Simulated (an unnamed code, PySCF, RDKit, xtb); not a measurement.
# Which structure has the formula CH3BeClSi?, part 2 of 2

Task: start from the formula CH3BeClSi, draw up candidate structures, narrow them down in stages, and characterise the one that lies lowest at 400 K.

xtb, the unnamed code and PySCF; isolated molecules.

### 12 Density, orbitals and dipole (PBE0/def2-TZVPD)

File input.yaml:

```yaml
basis:
  gaussian:
    orbitals: def2-TZVPD
crystal:
  periodic: [false, false, false]
  atoms:
    - symbol: C
      position_ang: [0.516889, -0.022142, -1.322715]
    - symbol: Be
      position_ang: [-0.594860, -1.110978, -0.810122]
    - symbol: Cl
      position_ang: [-1.856571, -2.301676, -0.269581]
    - symbol: Si
      position_ang: [0.169349, 1.139987, -2.536142]
    - symbol: H
      position_ang: [1.524752, -0.000952, -0.903381]
    - symbol: H
      position_ang: [1.119577, 2.156250, -3.052356]
    - symbol: H
      position_ang: [-1.159843, 1.217578, -3.184941]
hamiltonian:
  xc: pbe0
output: {forces: true, orbitals: {seedname: orbitals}}
```

Command:

```
dft run input.yaml --threads 1 --pin off --max-ram 2610MiB --events-out events.jsonl --progress --plain --runs-dir runs
```

Output (excerpt; [...] marks lines left out):

```text
Warning: RAYON_NUM_THREADS=1 ignored (pool sized by the plan → 1); use --threads N
Functional definition: PBE0
  name "PBE0"
[...]
1088 factors; their error is unknown
[...]
mean field -21879.70091775 eV, -804.0641781335 hartree, gradient 4.1e-5 eV, S^2 0.000000; 0 other end points of the search recorded, 0 dependent functions left out
[...]
reference -21879.70096585 eV, -804.0641799008 hartree; 22, 22 occupied and 153, 153 virtual orbitals, 1088 factors
[...]
Atom 2 at    -1.856571    -2.301676    -0.269581 Å, force     0.037880     0.037645    -0.017970 eV/Å
Atom 3 at     0.169349     1.139987    -2.536142 Å, force     0.096575    -0.262566     0.281603 eV/Å
Atom 4 at     1.524752    -0.000952    -0.903381 Å, force    -0.073141     0.023592    -0.054310 eV/Å
Atom 5 at     1.119577     2.156250    -3.052356 Å, force    -0.017542    -0.019831     0.010795 eV/Å
Atom 6 at    -1.159843     1.217578    -3.184941 Å, force     0.011230    -0.004587     0.008828 eV/Å
Dipole moment:     0.229798     0.395588    -0.261701 e Å
```

It took 17 s on 1 thread of AMD EPYC (Zen 3), shared host.

### 13 Frequencies after a tight-binding relaxation (GFN2-xTB)

File start.xyz:

```xyz
7
c050a
C      0.516889    -0.022142    -1.322715
Be    -0.594860    -1.110978    -0.810122
Cl    -1.856571    -2.301676    -0.269581
Si     0.169349     1.139987    -2.536142
H      1.524752    -0.000952    -0.903381
H      1.119577     2.156250    -3.052356
H     -1.159843     1.217578    -3.184941
```

Command:

```
xtb start.xyz --gfn 2 --ohess tight
```

Output (excerpt; [...] marks lines left out):

```text
[...]
         ::                     SUMMARY                     ::
         :::::::::::::::::::::::::::::::::::::::::::::::::::::
         :: total energy             -10.607064898299 Eh    ::
         :: gradient norm              0.000114645371 Eh/a0 ::
         :: HOMO-LUMO gap              2.608188120095 eV    ::
         ::.................................................::
         :: SCC energy               -10.698320698253 Eh    ::
         :: -> isotropic ES           -0.015871096603 Eh    ::
         :: -> anisotropic ES          0.002808799935 Eh    ::
         :: -> anisotropic XC         -0.009454128988 Eh    ::
         :: -> dispersion             -0.003766843986 Eh    ::
         :: repulsion energy           0.091255799955 Eh    ::
         :: add. restraining           0.000000000000 Eh    ::
         :: total charge               0.000000000000 e     ::
         :::::::::::::::::::::::::::::::::::::::::::::::::::::
[...]
          | TOTAL ENERGY              -10.607064898273 Eh   |
          | TOTAL ENTHALPY            -10.567496929309 Eh   |
          | TOTAL FREE ENERGY         -10.605086564193 Eh   |
          | GRADIENT NORM               0.000114881003 Eh/α |
[...]
```

### 14 Electronic excitations (TD-PBE0/def2-SVPD)

An in-house driver calls PySCF's response routines at TD-PBE0/def2-SVPD; it has no typed input.

Output:

```text
coarse grid: 7256 points
cycle   1  E = -803.5835973907  dE =  2.174e-01  |g| = 5.412e-01  |ddm| = 3.653e+00
cycle   2  E = -803.3347437295  dE =  2.489e-01  |g| = 9.668e-01  |ddm| = 1.735e+00
cycle   3  E = -803.6692996531  dE = -3.346e-01  |g| = 1.136e-01  |ddm| = 1.275e+00
cycle   4  E = -803.6738167325  dE = -4.517e-03  |g| = 4.303e-02  |ddm| = 2.411e-01
cycle   5  E = -803.6743629462  dE = -5.462e-04  |g| = 7.075e-03  |ddm| = 7.419e-02
cycle   6  E = -803.6743823230  dE = -1.938e-05  |g| = 1.855e-03  |ddm| = 1.269e-02
cycle   7  E = -803.6743834422  dE = -1.119e-06  |g| = 5.350e-04  |ddm| = 4.112e-03
final grid: 62024 points
cycle   8  E = -803.7563089422  dE = -9.708e-06  |g| = 3.964e-03  |ddm| = 2.716e-02
cycle   9  E = -803.7563002474  dE =  8.695e-06  |g| = 6.642e-03  |ddm| = 1.100e-02
cycle  10  E = -803.7563132915  dE = -1.304e-05  |g| = 8.551e-04  |ddm| = 7.362e-03
cycle  11  E = -803.7563135559  dE = -2.645e-07  |g| = 8.963e-05  |ddm| = 1.350e-03
cycle  12  E = -803.7563135581  dE = -2.183e-09  |g| = 3.553e-05  |ddm| = 1.875e-04
cycle  13  E = -803.7563135585  dE = -3.981e-10  |g| = 1.004e-05  |ddm| = 8.043e-05
converged SCF energy = -803.7563135585

Static polarisability (au): isotropic 74.110, principal 57.340 63.690 101.302

Singlet excitations
state   eV       nm        f      main configurations
  1   4.7316    262.0   0.27717   H->L 0.95
  2   5.4190    228.8   0.00012   H->L+1 0.93
  3   5.6637    218.9   0.00003   H-1->L 0.96
  4   5.8711    211.2   0.09237   H->L+2 0.93
  5   6.4434    192.4   0.00004   H-2->L 0.83, H-4->L 0.14
  6   6.6135    187.5   0.00482   H-3->L 0.95
  7   6.6559    186.3   0.00154   H-4->L 0.64, H-2->L 0.13, H->L+4 0.12
  8   6.7675    183.2   0.01099   H->L+4 0.48, H->L+5 0.25, H-4->L 0.20

Triplet excitations (Tamm-Dancoff, eV): 2.6349 5.0033 5.2121
```

The roots found:

| excited state | energy (eV) | strength |
| --- | --- | --- |
| 1 | 4.732 | 0.2772 |
| 2 | 5.419 | 0.0001 |
| 3 | 5.664 | 0.0000 |
| 4 | 5.871 | 0.0924 |
| 5 | 6.443 | 0.0000 |
| 6 | 6.614 | 0.0048 |
| 7 | 6.656 | 0.0015 |
| 8 | 6.768 | 0.0110 |

### 15 NMR shieldings (GIAO PBE0/pcSseg-1)

An in-house driver calls PySCF's response routines at GIAO PBE0/pcSseg-1; it has no typed input.

Output:

```text
coarse grid: 7256 points
cycle   1  E = -803.8784159105  dE =  2.417e-01  |g| = 5.530e-01  |ddm| = 2.440e+00
cycle   2  E = -803.6363561060  dE =  2.421e-01  |g| = 9.751e-01  |ddm| = 1.406e+00
cycle   3  E = -803.9653772643  dE = -3.290e-01  |g| = 1.209e-01  |ddm| = 1.119e+00
cycle   4  E = -803.9702772909  dE = -4.900e-03  |g| = 4.553e-02  |ddm| = 1.755e-01
cycle   5  E = -803.9707736236  dE = -4.963e-04  |g| = 6.641e-03  |ddm| = 4.259e-02
cycle   6  E = -803.9707904034  dE = -1.678e-05  |g| = 1.662e-03  |ddm| = 1.012e-02
cycle   7  E = -803.9707911829  dE = -7.796e-07  |g| = 5.623e-04  |ddm| = 1.856e-03
final grid: 62024 points
cycle   8  E = -803.9822105911  dE = -1.732e-05  |g| = 4.485e-03  |ddm| = 1.151e-02
cycle   9  E = -803.9822025388  dE =  8.052e-06  |g| = 6.615e-03  |ddm| = 8.036e-03
cycle  10  E = -803.9822145424  dE = -1.200e-05  |g| = 1.321e-03  |ddm| = 6.154e-03
cycle  11  E = -803.9822150773  dE = -5.349e-07  |g| = 2.002e-04  |ddm| = 1.494e-03
cycle  12  E = -803.9822150895  dE = -1.215e-08  |g| = 3.545e-05  |ddm| = 2.269e-04
cycle  13  E = -803.9822150898  dE = -3.417e-10  |g| = 1.066e-05  |ddm| = 4.164e-05
converged SCF energy = -803.9822150898

GIAO shielding tensors (ppm)
atom      isotropic    diamagn.    paramagn.     s11        s22        s33       span
  0 C       62.771     261.037    -198.266   -103.391     84.482    207.221    310.612
  1 Be      90.493     146.310     -55.817     56.471     62.407    152.602     96.132
  2 Cl     937.223    1149.555    -212.332    816.609    873.976   1121.084    304.475
  3 Si     233.783     880.989    -647.206    -48.466    367.714    382.102    430.568
  4 H       24.828      31.094      -6.266     20.167     25.892     28.426      8.260
  5 H       25.367      27.692      -2.325     22.178     23.111     30.811      8.632
  6 H       25.831      28.390      -2.559     23.240     23.610     30.645      7.405
```

Isotropic shieldings, averaged over atoms that the bond graph makes equivalent (absolute, not shifts):

| atoms | shielding (ppm) |
| --- | --- |
| C1 | 62.8 |
| Be2 | 90.5 |
| Cl3 | 937.2 |
| Si4 | 233.8 |
| H5 | 24.83 |
| H6, H7 | 25.60 |

### 16 The cation at the same geometry (PBE0/def2-TZVPD)

File input.yaml:

```yaml
crystal:
  periodic: [false, false, false]
  atoms:
    - {symbol: C, position_ang: [0.516889, -0.022142, -1.322715]}
    - {symbol: Be, position_ang: [-0.594860, -1.110978, -0.810122]}
    - {symbol: Cl, position_ang: [-1.856571, -2.301676, -0.269581]}
    - {symbol: Si, position_ang: [0.169349, 1.139987, -2.536142]}
    - {symbol: H, position_ang: [1.524752, -0.000952, -0.903381]}
    - {symbol: H, position_ang: [1.119577, 2.156250, -3.052356]}
    - {symbol: H, position_ang: [-1.159843, 1.217578, -3.184941]}
basis:
  gaussian:
    orbitals: def2-TZVPD
total_charge: 1
magnetization:
  spin_polarized: true
  initial_magnetization: 1
hamiltonian:
  xc: {name: PBE0}
```

Command:

```
dft run input.yaml --threads 1 --pin off --max-ram 2610MiB --events-out events.jsonl --progress --plain --runs-dir runs
```

Output (excerpt; [...] marks lines left out):

```text
Warning: RAYON_NUM_THREADS=1 ignored (pool sized by the plan → 1); use --threads N
[... 2 set-up lines as earlier in the session ...]
[...]
1088 factors; their error is unknown
[...]
mean field -21870.75828517 eV, -803.7355424475 hartree, gradient 6.6e-5 eV, S^2 0.753912; 0 other end points of the search recorded, 0 dependent functions left out
reference -21870.75833100 eV, -803.7355441317 hartree; 22, 21 occupied and 153, 154 virtual orbitals, 1088 factors
Total energy: -21870.75833100 eV, -803.7355441317 hartree
```

It took 23 s on 1 thread of AMD EPYC (Zen 3), shared host.

Difference from the parent: 8.94 eV.

### 17 The anion at the same geometry (PBE0/def2-TZVPD)

input.yaml, as its differences from that of step 16:

```diff
@@ -13,3 +13,3 @@
     orbitals: def2-TZVPD
-total_charge: 1
+total_charge: -1
 magnetization:
@@ -19 +19,3 @@
   xc: {name: PBE0}
+scf:
+  lower_state_search: off
```

Command:

```
dft run input.yaml --threads 1 --pin off --max-ram 2610MiB --events-out events.jsonl --progress --plain --runs-dir runs
```

Output (excerpt; [...] marks lines left out):

```text
Warning: RAYON_NUM_THREADS=1 ignored (pool sized by the plan → 1); use --threads N
[... 2 set-up lines as earlier in the session ...]
[...]
1088 factors; their error is unknown
[...]
mean field -21879.93600190 eV, -804.0728173166 hartree, gradient 8.7e-6 eV, S^2 0.756033; 0 other end points of the search recorded, 0 dependent functions left out
reference -21879.93605077 eV, -804.0728191123 hartree; 23, 22 occupied and 152, 153 virtual orbitals, 1088 factors
Total energy: -21879.93605077 eV, -804.0728191123 hartree
Checks for a lower state left out: stability, starts, cluster_reference, orbital_swaps, neighbouring_geometries, increment
```

Wall time 17 s (1 thread of AMD EPYC (Zen 3), shared host).

Parent less the species with the added electron: 0.24 eV.

### 18 The triplet at the same geometry (PBE0/def2-TZVPD)

File input.yaml:

```yaml
crystal:
  periodic: [false, false, false]
  atoms:
    - symbol: C
      position_ang: [0.516889, -0.022142, -1.322715]
    - symbol: Be
      position_ang: [-0.594860, -1.110978, -0.810122]
    - symbol: Cl
      position_ang: [-1.856571, -2.301676, -0.269581]
    - symbol: Si
      position_ang: [0.169349, 1.139987, -2.536142]
    - symbol: H
      position_ang: [1.524752, -0.000952, -0.903381]
    - symbol: H
      position_ang: [1.119577, 2.156250, -3.052356]
    - symbol: H
      position_ang: [-1.159843, 1.217578, -3.184941]
basis:
  gaussian:
    orbitals: def2-TZVPD
magnetization:
  spin_polarized: true
  initial_magnetization: 2
hamiltonian:
  xc: {name: PBE0}
```

Command:

```
dft run input.yaml --threads 1 --pin off --max-ram 2610MiB --events-out events.jsonl --progress --plain --runs-dir runs
```

Output (excerpt; [...] marks lines left out):

```text
Warning: RAYON_NUM_THREADS=1 ignored (pool sized by the plan → 1); use --threads N
[... 2 set-up lines as earlier in the session ...]
[...]
1088 factors; their error is unknown
[...]
mean field -21877.11554700 eV, -803.9691675109 hartree, gradient 2.5e-5 eV, S^2 2.010492; 0 other end points of the search recorded, 0 dependent functions left out
reference -21877.11559709 eV, -803.9691693513 hartree; 23, 21 occupied and 152, 154 virtual orbitals, 1088 factors
Total energy: -21877.11559709 eV, -803.9691693513 hartree
```

It took 22 s on 1 thread of AMD EPYC (Zen 3), shared host.

It lies 2.59 eV above the singlet.

### 19 Stability of the closed-shell solution (PBE0/def2-SVP)

File geometry.xyz:

```xyz
7
CH3BeClSi
C      0.516889    -0.022142    -1.322715
Be    -0.594860    -1.110978    -0.810122
Cl    -1.856571    -2.301676    -0.269581
Si     0.169349     1.139987    -2.536142
H      1.524752    -0.000952    -0.903381
H      1.119577     2.156250    -3.052356
H     -1.159843     1.217578    -3.184941
```

File job.py:

```python
from pyscf import gto, dft

mol = gto.M(
    atom='geometry.xyz',
    max_memory=1860,
    verbose=3,
    basis='def2-svp',
)

mf = dft.RKS(mol)
mf.xc = 'pbe0'
mf = mf.density_fit(auxbasis='def2-universal-jkfit')
mf.grids.level = 3
mf.max_cycle = 100
mf.kernel()
if not mf.converged:
    mf = mf.newton().run(mf.mo_coeff, mf.mo_occ)

e_tot = mf.e_tot
print('E(%s) = %.9f' % ('PBE0', e_tot))
mo_i, mo_e, stable_i, stable_e = mf.stability(internal=True, external=True, return_status=True)
print('stable: internal', stable_i, 'external', stable_e)
```

Command:

```
OMP_NUM_THREADS=1 python job.py
```

Output:

```text
converged SCF energy = -803.744603309024
E(PBE0) = -803.744603309
<class 'pyscf.df.df_jk.DFRKS'> wavefunction is stable in the internal stability analysis
<class 'pyscf.df.df_jk.DFRKS'> wavefunction is stable in the real -> complex stability analysis
<class 'pyscf.df.df_jk.DFRKS'> wavefunction is stable in the RHF/RKS -> UHF/UKS stability analysis
stable: internal True external True
```

### 20 Results

What follows sums up all 2 parts.

```
                                               quantity                                                                     value
                                 lowest structure found                                          [SiH2]=[CH][Be][Cl], singlet, Cs
                                          next finalist                        C=[SiH][Be][Cl], singlet, 7.3 kcal/mol higher in G
              share at equilibrium, among the finalists                                                                   100.0 %
                                                 funnel  57 starts, 39 minima at GFN2-xTB, 13 screening runs, 3 relaxed, 3 ranked
harmonic wavenumbers, lowest and highest (B3LYP/6-31G*)                                                          81 and 3147 cm⁻¹
                    rotational constants, same geometry                                              0.8439, 0.0456, 0.04326 cm⁻¹
                        dipole moment (PBE0/def2-TZVPD)                                                                    2.53 D
                          HOMO energy (PBE0/def2-TZVPD)                                                                  -7.03 eV
                          LUMO energy (PBE0/def2-TZVPD)                                                                  -1.90 eV
                        HOMO–LUMO gap (PBE0/def2-TZVPD)                                                                   5.13 eV
                  lowest excitation (TD-PBE0/def2-SVPD)                                                       4.73 eV (f = 0.277)
    lowest triplet excitation, same level, Tamm-Dancoff                                                                   2.63 eV
                             vertical ionisation energy                                                                   8.94 eV
                             vertical electron affinity                                                                   0.24 eV
                          vertical triplet less singlet                                                                  +2.59 eV
```

**Reading.** The search ends on `[SiH2]=[CH][Be][Cl]`. Among the finalists first place is clear (7.3 kcal/mol); structures outside the list aren't covered. r2SCAN-D4/def2-SVP, B3LYP/6-31G*, HF/def2-TZVP and MP2/def2-TZVP already put its bonding pattern lowest among the structures in one piece; GFN2-xTB favours the singlet [CH2][Si][BeH][Cl] ‡ (c530a, not a finalist); HF/STO-3G favours the singlet [BeH]1[CH2][Si][Cl]1 ‡. The search is not exhaustive (a finite list of starts, one conformer a finalist), so a lower isomer can't be ruled out. Patterns outside the rules of the enumeration were met only by chance. The lowest isomer need not be the one that is made and kept in a bottle, which depends on barriers.

‡ marks the bonded skeleton alone, with all bonds drawn single: no Lewis structure was assigned that passes a check against the bond lengths.
